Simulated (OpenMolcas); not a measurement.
**A workflow on CH2I2 (SMILES ICI)**

We compute a series of 8 runs (HF/ANO-R1, CASSCF(8,8)/ANO-R1, RASPT2(8,8)/ANO-R1, MC-PDFT[ftrevPBE](8,8)/ANO-R1, MC-PDFT[tPBE](8,8)/ANO-R1, CASPT2[IPEA 0](8,8)/ANO-R1, SC-NEVPT2(8,8)/ANO-R1) of CH2I2. 

The results are computed with OpenMolcas 26.06.

1 further run of the same task is left out (for a known fault of the program).

### 1 The system as given

CH2I2 has 5 atoms, charge 0, and is taken as a singlet. SMILES: `ICI`. Geometry: relaxed at PBE0-D4/def2-TZVP.

Bond lengths: I1–C2 2.122 Å, C2–I3 2.122 Å, C2–H4 1.084 Å, C2–H5 1.084 Å. Angles: I1–C2–I3 115.2°, I1–C2–H4 107.5°, I1–C2–H5 107.5°, I3–C2–H4 107.5°, I3–C2–H5 107.5°, H4–C2–H5 111.7°.

### 2 The energy at HF/ANO-R1 (sfX2C, RICD fitting) (run 1)

Contents of step1.input:

```
>>> EXPORT MOLCAS_PRINT=2
&GATEWAY
COORD
5
bohr
I     -1.22718815    -1.88708051     3.06967112
C     -0.25171152     0.17139816    -0.23092453
I      3.63564409     0.08503768    -1.21339314
H     -0.76250449     2.12858751     0.09013994
H     -1.30013157    -0.63702668    -1.79353906
BASIS
ANO-R1
GROUP
NoSym
RICD
&SEWARD
&SCF
PRORBITALS
1 1
```

On the command line:

```
$ export MOLCAS_MEM=1860
$ pymolcas step1.input > step1.log
```

What it wrote:

```text
--- Start Module: gateway ---
[...]
--- Stop Module: gateway /rc=_RC_ALL_IS_WELL_ ---
[...]
--- Start Module: seward ---
[...]
      Basis functions          110
--- Stop Module: seward /rc=_RC_ALL_IS_WELL_ ---
[...]
--- Start Module: scf ---
[...]
       Convergence after  12 Iterations
[...]
::    Total SCF energy                             -14264.5390176697
[...]
      Total spin, S                                     0.0000000000
[...]
      Total electronic charge=  114.000000
      Total            charge=   -0.000000
[...]
      Dipole Moment (debye):
      Origin of the operator (angstrom)=    0.5938   -0.4448    0.4566
                   X= -8.8794E-01               Y=  6.5390E-01               Z= -7.0664E-01           Total=  1.3097E+00
      Quadrupole Moment (debye*angstrom):
[...]
--- Stop Module: scf /rc=_RC_ALL_IS_WELL_ ---
[...]
```

It took 18 s on 1 thread of Intel Xeon 6975P-C (Granite Rapids), shared host; peak memory 0.29 GiB.

### 3 A single-point energy at CASSCF(8,8)/ANO-R1 (sfX2C, RICD fitting) (run 2)

Contents of step2.inp:

```
* CH2I2 CASSCF
>>> EXPORT MOLCAS_PRINT=2

&GATEWAY
  Coord
  5
  bohr
  I     -1.22718815    -1.88708051     3.06967112
  C     -0.25171152     0.17139816    -0.23092453
  I      3.63564409     0.08503768    -1.21339314
  H     -0.76250449     2.12858751     0.09013994
  H     -1.30013157    -0.63702668    -1.79353906
  Basis=ANO-R1
  Group=NoSym
  RICD

&SEWARD

&RASSCF
  FileOrb=$CurrDir/step1.ScfOrb
  Spin=1
  Nactel=8 0 0
  Inactive=53
  Ras2=8
  OrbListing=Few
```

On the command line:

```
$ export MOLCAS_MEM=1860
$ pymolcas step2.inp > step2.log
```

What it wrote:

```text
--- Start Module: gateway ---
[...]
--- Stop Module: gateway /rc=_RC_ALL_IS_WELL_ ---
[...]
--- Start Module: seward ---
[...]
      Basis functions          110
--- Stop Module: seward /rc=_RC_ALL_IS_WELL_ ---
[...]
--- Start Module: rasscf ---
[...]
      Number of active orbitals                  8
[...]
      Spin quantum number                      0.0
[...]
      Active orbitals                            8
[...]
      Number of CSFs                          1764
[...]
      Number of root(s) required                 1
[...]
 ###    WARNING: Large orbital rotation.                                     ###
 ###############################################################################
      Molecular orbital  61 of symmetry 1 MO space 2  weight is    0.470547
[...]
      Convergence after 81 iterations
[...]
      printout of CI-coefficients larger than  0.05 for root  1
      energy=  -14264.635062
      conf/sym  11111111     Coeff  Weight
             1  22220000   0.97050 0.94187
            23  22200020  -0.08023 0.00644
            51  u22du0d0   0.10716 0.01148
            60  22020200  -0.06008 0.00361
            75  2ud20u0d   0.07262 0.00527
            97  20220002  -0.05003 0.00250
[...]
      Natural orbitals and occupation numbers for root  1
      sym 1:   1.959523   1.981900   1.976289   1.962520   0.042329   0.021888   0.035642   0.019909
      ************************************************************************************************************************
      *                                                    Final results                                                     *
[...]
::    RASSCF root number  1 Total energy: -14264.63506209
[...]
      Total electronic charge=  114.000000
      Total            charge=   -0.000000
[...]
      Dipole Moment (debye):
      Origin of the operator (angstrom)=    0.5938   -0.4448    0.4566
                   X= -8.1236E-01               Y=  5.9825E-01               Z= -6.4661E-01           Total=  1.1983E+00
      Quadrupole Moment (debye*angstrom):
[...]
--- Stop Module: rasscf /rc=_RC_ALL_IS_WELL_ ---
[...]
```

Wall time 46 s (1 thread of Intel Xeon 6975P-C (Granite Rapids), shared host); peak memory 0.29 GiB.

Runs 3 to 7 aren't shown in full; the table further down has their settings and results.

### 4 The energy at SC-NEVPT2(8,8)/ANO-R1 (sfX2C, RICD fitting, pt2 variant SC-NEVPT2) (run 8)

Contents of step8.input:

```
* CH2I2 NEVPT2
>>> EXPORT MOLCAS_PRINT=2
&GATEWAY
Coord
5
bohr
I     -1.22718815    -1.88708051     3.06967112
C     -0.25171152     0.17139816    -0.23092453
I      3.63564409     0.08503768    -1.21339314
H     -0.76250449     2.12858751     0.09013994
H     -1.30013157    -0.63702668    -1.79353906
Basis=ANO-R1
Group=NoSym
RICD
&SEWARD
&RASSCF
FileOrb=$CurrDir/step2.RasOrb
Spin=1
Nactel=8 0 0
Inactive=53
Ras2=8
OrbListing=Few
&CASPT2
SC-NEVPT2
```

On the command line:

```
$ export MOLCAS_MEM=1860
$ pymolcas step8.input > step8.log
```

What it wrote:

```text
--- Start Module: gateway ---
[...]
--- Stop Module: gateway /rc=_RC_ALL_IS_WELL_ ---
[...]
      Basis functions          110
[...]
--- Start Module: rasscf ---
[...]
      Number of active orbitals                  8
[...]
      Spin quantum number                      0.0
[...]
      Active orbitals                            8
[...]
      Number of CSFs                          1764
[...]
      Number of root(s) required                 1
[...]
      Convergence after  6 iterations
[...]
      printout of CI-coefficients larger than  0.05 for root  1
      energy=  -14264.635062
      conf/sym  11111111     Coeff  Weight
             1  22220000   0.97050 0.94187
            23  22200020  -0.08023 0.00644
            51  u22du0d0   0.10715 0.01148
            60  22020200  -0.06007 0.00361
            75  2ud20u0d   0.07262 0.00527
            97  20220002  -0.05003 0.00250
[...]
      Natural orbitals and occupation numbers for root  1
      sym 1:   1.959527   1.981901   1.976291   1.962525   0.042325   0.021888   0.035637   0.019907
      ************************************************************************************************************************
      *                                                    Final results                                                     *
[...]
::    RASSCF root number  1 Total energy: -14264.63506211
[...]
      Total electronic charge=  114.000000
      Total            charge=   -0.000000
[...]
      Dipole Moment (debye):
      Origin of the operator (angstrom)=    0.5938   -0.4448    0.4566
                   X= -8.1236E-01               Y=  5.9829E-01               Z= -6.4656E-01           Total=  1.1983E+00
      Quadrupole Moment (debye*angstrom):
[...]
--- Stop Module: rasscf /rc=_RC_ALL_IS_WELL_ ---
[...]
--- Start Module: caspt2 ---
[...]
      E2 (Variational):          -0.9722658516
[...]
      E2 (Variational):          -0.9703958503
      Total energy:          -14265.6054579581
[...]
      Reference weight:           0.83347
[...]
::    SC-NEVPT2 Root  1     Total energy: -14265.60545796
[...]
--- Stop Module: caspt2 /rc=_RC_ALL_IS_WELL_ ---
[...]
```

Wall time 21 s (1 thread of Intel Xeon 6975P-C (Granite Rapids), shared host); peak memory 0.29 GiB.

### 5 The series

```
run                                                                                                 level      active rule  inactive  partner    energy (Eh)  dipole moment (D) of the reference  wall time
  1                                                                       HF/ANO-R1 (sfX2C, RICD fitting)                –         –     base  -14264.539018                                1.31       18 s
  2                                                              CASSCF(8,8)/ANO-R1 (sfX2C, RICD fitting)  frontier window        53     base  -14264.635062                                1.20       46 s
  3                          RASPT2(8,8)/ANO-R1 (sfX2C, RICD fitting, ipea shift 0.25 Eh, pt2 variant SS)  frontier window        53     base  -14265.598166                                1.22       62 s
  4                                MC-PDFT[ftrevPBE](8,8)/ANO-R1 (sfX2C, RICD fitting, hybrid share 0.25)  frontier window        53     base  -14269.842307                                1.20       20 s
  5                                                      CASSCF(8,8)/ANO-R1 (sfX2C, RICD fitting, root 1)  frontier window        53     base  -14264.635062                                1.20       29 s
  6                                                       MC-PDFT[tPBE](8,8)/ANO-R1 (sfX2C, RICD fitting)  frontier window        53     base  -14269.715985                                1.20       53 s
  7  CASPT2[IPEA 0](8,8)/ANO-R1 (sfX2C, RICD fitting, ipea shift 0 Eh, pt2 variant SS, real shift 0.1 Eh)  frontier window        53  rattled  -14265.619300                                1.20       23 s
  8                                    SC-NEVPT2(8,8)/ANO-R1 (sfX2C, RICD fitting, pt2 variant SC-NEVPT2)  frontier window        53     base  -14265.605458                                1.20       21 s
```

### 6 Summary of results

```
                                                    quantity            value
                  run 8, SC-NEVPT2(8,8)/ANO-R1: total energy  -14265.60546 Eh
run 8, SC-NEVPT2(8,8)/ANO-R1: dipole moment (CASSCF density)           1.20 D
```

What this shows: Below the HF energy at the same shape and in the same basis (ANO-R1): CASSCF(8,8) -96.0 mEh; RASPT2(8,8) -1059.1 mEh; SC-NEVPT2(8,8) -1066.4 mEh. Active-space methods hold only the correlation inside their space unless a perturbation or CI step follows. Over runs 1, 2, 5 the dipole moment (its size) runs from 1.20 D (CASSCF(8,8)/ANO-R1) to 1.31 D (HF/ANO-R1). All runs together took 4.5 min, the longest 62 s.
